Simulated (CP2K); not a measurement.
# GeO (SMILES [O]=[Ge]): GFN1-xTB

Aim: the energy change on altering one bond length of GeO at GFN1-xTB, from 2 runs. 

The calculation is run with CP2K 2026.2.

3 further runs of the same task are left out: 1 that didn't finish, 2 set aside as unsound or not needed.

### Step 1. Starting point

GeO: 2 atoms, total charge 0, spin state singlet. SMILES: `[O]=[Ge]`. Geometry: a GFN2-xTB relaxation, a rough one for these elements and not checked as a minimum.

Bond lengths: O1–Ge2 1.576 Å.

### Step 2. Energy and forces at GFN1-xTB

molecule.xyz

```xyz
2

O      0.000000     0.000000     0.000000
Ge     0.000000     0.000000     1.576490
```

gas.inp

```
&GLOBAL
  PROJECT gas
  RUN_TYPE ENERGY_FORCE
  PRINT_LEVEL MEDIUM
&END GLOBAL

&FORCE_EVAL
  METHOD QUICKSTEP
  &DFT
    &QS
      METHOD XTB
      EPS_DEFAULT 1.0E-10
      &XTB
        GFN_TYPE TBLITE
        &TBLITE
          METHOD GFN1
        &END TBLITE
        CHECK_ATOMIC_CHARGES F
      &END XTB
    &END QS
    &POISSON
      PERIODIC NONE
      POISSON_SOLVER ANALYTIC
    &END POISSON
    &SCF
      SCF_GUESS ATOMIC
      EPS_SCF 1.0E-07
      MAX_SCF 150
      ADDED_MOS 2
      &DIAGONALIZATION
        ALGORITHM STANDARD
      &END DIAGONALIZATION
      &MIXING
        METHOD DIRECT_P_MIXING
        ALPHA 0.4
      &END MIXING
      &SMEAR ON
        METHOD FERMI_DIRAC
        ELECTRONIC_TEMPERATURE [K] 300
      &END SMEAR
    &END SCF
    &PRINT
      &MOMENTS
        PERIODIC F
        REFERENCE COM
        MAX_MOMENT 1
      &END MOMENTS
      &MO ON
        ENERGIES T
        OCCUPATION_NUMBERS T
        NDIGITS 6
        &EACH
          QS_SCF 0
        &END EACH
        ADD_LAST NUMERIC
      &END MO
      &HIRSHFELD OFF
      &END HIRSHFELD
    &END PRINT
  &END DFT
  &SUBSYS
    &CELL
      ABC 16 16 17.6
      PERIODIC NONE
    &END CELL
    &TOPOLOGY
      COORD_FILE_NAME molecule.xyz
      COORD_FILE_FORMAT XYZ
      &CENTER_COORDINATES
      &END CENTER_COORDINATES
    &END TOPOLOGY
  &END SUBSYS
  &PRINT
    &FORCES ON
    &END FORCES
  &END PRINT
&END FORCE_EVAL
```

Run with:

```sh
$ OMP_NUM_THREADS=1 cp2k.psmp gas.inp > gas.out
```

Log:

```text
CP2K| version string:                                       CP2K version 2026.2
[...]
 GLOBAL| Method name                                                        CP2K
[...]
 GLOBAL| Run type                                                   ENERGY_FORCE
[...]
                             - Atoms:                                          2
[...]
                             - Spherical basis functions:                     13
[...]
 Number of electrons:                                                         10
[...]
  *** SCF run converged in    21 steps ***
[...]
  Fermi energy:                                                -0.31063105649179
[...]
 TB_DIPOLE| Moment [Debye]          0.00000000       0.00000000       4.00273638
 TB_DIPOLE| Derivative [a.u.]       0.00000000       0.00000000       0.00000000
[...]
 ENERGY| Total FORCE_EVAL ( QS ) energy [hartree]             -6.332860053125406
 FORCES| Atomic forces [hartree/bohr]
 FORCES|   Atom     x               y               z               |f|
 FORCES|      1  1.65814838E-17 -1.56574909E-17 -2.75694242E-02   2.75694242E-02
 FORCES|      2 -1.65814838E-17  1.56574909E-17  2.75694242E-02   2.75694242E-02
 FORCES| Sum     0.00000000E+00  0.00000000E+00  0.00000000E+00
 FORCES| Total atomic force                                       0.00000000E+00
[...]
```

Run time: 0.22 s. Hardware: 1 thread of Arm Neoverse V2, shared host.

### Step 3. The distorted shape

molecule.xyz

```xyz
2

O     -0.145679     0.116941     0.024011
Ge     0.085792    -0.062285     1.708796
```

mol.inp

```
&GLOBAL
 PROJECT_NAME mol
 RUN_TYPE ENERGY_FORCE
 PRINT_LEVEL MEDIUM
&END

&FORCE_EVAL
 METHOD QS
 &DFT
  CHARGE 0
  MULTIPLICITY 1
  &QS
   METHOD XTB
   EPS_DEFAULT 1.0E-10
   &XTB
    GFN_TYPE TBLITE
    &TBLITE
     METHOD GFN1
    &END
    CHECK_ATOMIC_CHARGES F
   &END
  &END
  &POISSON
   PERIODIC NONE
   POISSON_SOLVER ANALYTIC
  &END
  &SCF
   SCF_GUESS ATOMIC
   EPS_SCF 1.0E-07
   MAX_SCF 150
   ADDED_MOS 2
   &DIAGONALIZATION
    ALGORITHM STANDARD
   &END
   &MIXING
    METHOD DIRECT_P_MIXING
    ALPHA 0.4
   &END
   &SMEAR ON
    METHOD FERMI_DIRAC
    ELECTRONIC_TEMPERATURE [K] 300
   &END
  &END
  &PRINT
   &MOMENTS
    PERIODIC F
    REFERENCE COM
    MAX_MOMENT 1
   &END
   &MO ON
    ENERGIES T
    OCCUPATION_NUMBERS T
    NDIGITS 6
    &EACH
     QS_SCF 0
    &END
    ADD_LAST NUMERIC
   &END
   &HIRSHFELD OFF
   &END
  &END
 &END
 &SUBSYS
  &CELL
   ABC [angstrom] 16.2 16.2 17.7
   PERIODIC NONE
  &END
  &TOPOLOGY
   COORD_FILE_NAME molecule.xyz
   COORD_FILE_FORMAT XYZ
   &CENTER_COORDINATES
   &END
  &END
 &END
 &PRINT
  &FORCES ON
  &END
 &END
&END
```

Run with:

```sh
$ OMP_NUM_THREADS=1 cp2k.psmp -i mol.inp > mol.out 2>&1
```

Log:

```text
CP2K| version string:                                       CP2K version 2026.2
[...]
 GLOBAL| Method name                                                        CP2K
[...]
 GLOBAL| Run type                                                   ENERGY_FORCE
[...]
                             - Atoms:                                          2
[...]
                             - Spherical basis functions:                     13
[...]
 Number of electrons:                                                         10
[...]
  *** SCF run converged in    27 steps ***
[...]
  Fermi energy:                                                -0.32233194318294
[...]
 TB_DIPOLE| Moment [Debye]          0.61659853      -0.47742693       4.48797455
 TB_DIPOLE| Derivative [a.u.]       0.00000000       0.00000000       0.00000000
[...]
 ENERGY| Total FORCE_EVAL ( QS ) energy [hartree]             -6.327024254135575
 FORCES| Atomic forces [hartree/bohr]
 FORCES|   Atom     x               y               z               |f|
 FORCES|      1  8.21996768E-03 -6.36465012E-03  5.98298631E-02   6.07263465E-02
 FORCES|      2 -8.21996768E-03  6.36465012E-03 -5.98298631E-02   6.07263465E-02
 FORCES| Sum     0.00000000E+00  0.00000000E+00  0.00000000E+00
 FORCES| Total atomic force                                       0.00000000E+00
[...]
```

Run time: 0.24 s. Hardware: 1 thread of Arm Neoverse V2, shared host.

### Step 4. Results

At GFN1-xTB:

| quantity | value |
| --- | --- |
| first shape: total energy | -6.33286 Eh |
| first shape: dipole moment (from atomic charges alone) | 4.00 D |
| first shape: HOMO energy | -11.24 eV |
| first shape: LUMO energy | -7.52 eV |
| first shape: HOMO–LUMO gap | 3.72 eV |
| first shape: largest force on an atom | 1.418 eV/Å |
| distorted shape: total energy | -6.32702 Eh |
| distorted shape: dipole moment (from atomic charges alone) | 4.56 D |
| distorted shape: HOMO energy | -11.25 eV |
| distorted shape: LUMO energy | -7.84 eV |
| distorted shape: HOMO–LUMO gap | 3.41 eV |
| distorted shape: largest force on an atom | 3.123 eV/Å |
| energy change with the O1–Ge2 bond stretched from 1.576 to 1.710 Å | 0.159 eV |

**Reading.** With the O1–Ge2 bond stretched from 1.576 to 1.710 Å the energy rises by 0.16 eV (15.3 kJ/mol). The first shape isn't relaxed at this level, so the change isn't measured from a minimum. The largest force (first shape) is 1.42 eV/Å: the shape isn't a stationary point for this species at this level. The dipole (first shape) comes from point charges on the atoms alone, without atomic dipoles, so it is partial. The dipole (distorted shape) comes from point charges on the atoms alone, without atomic dipoles, so it is partial.
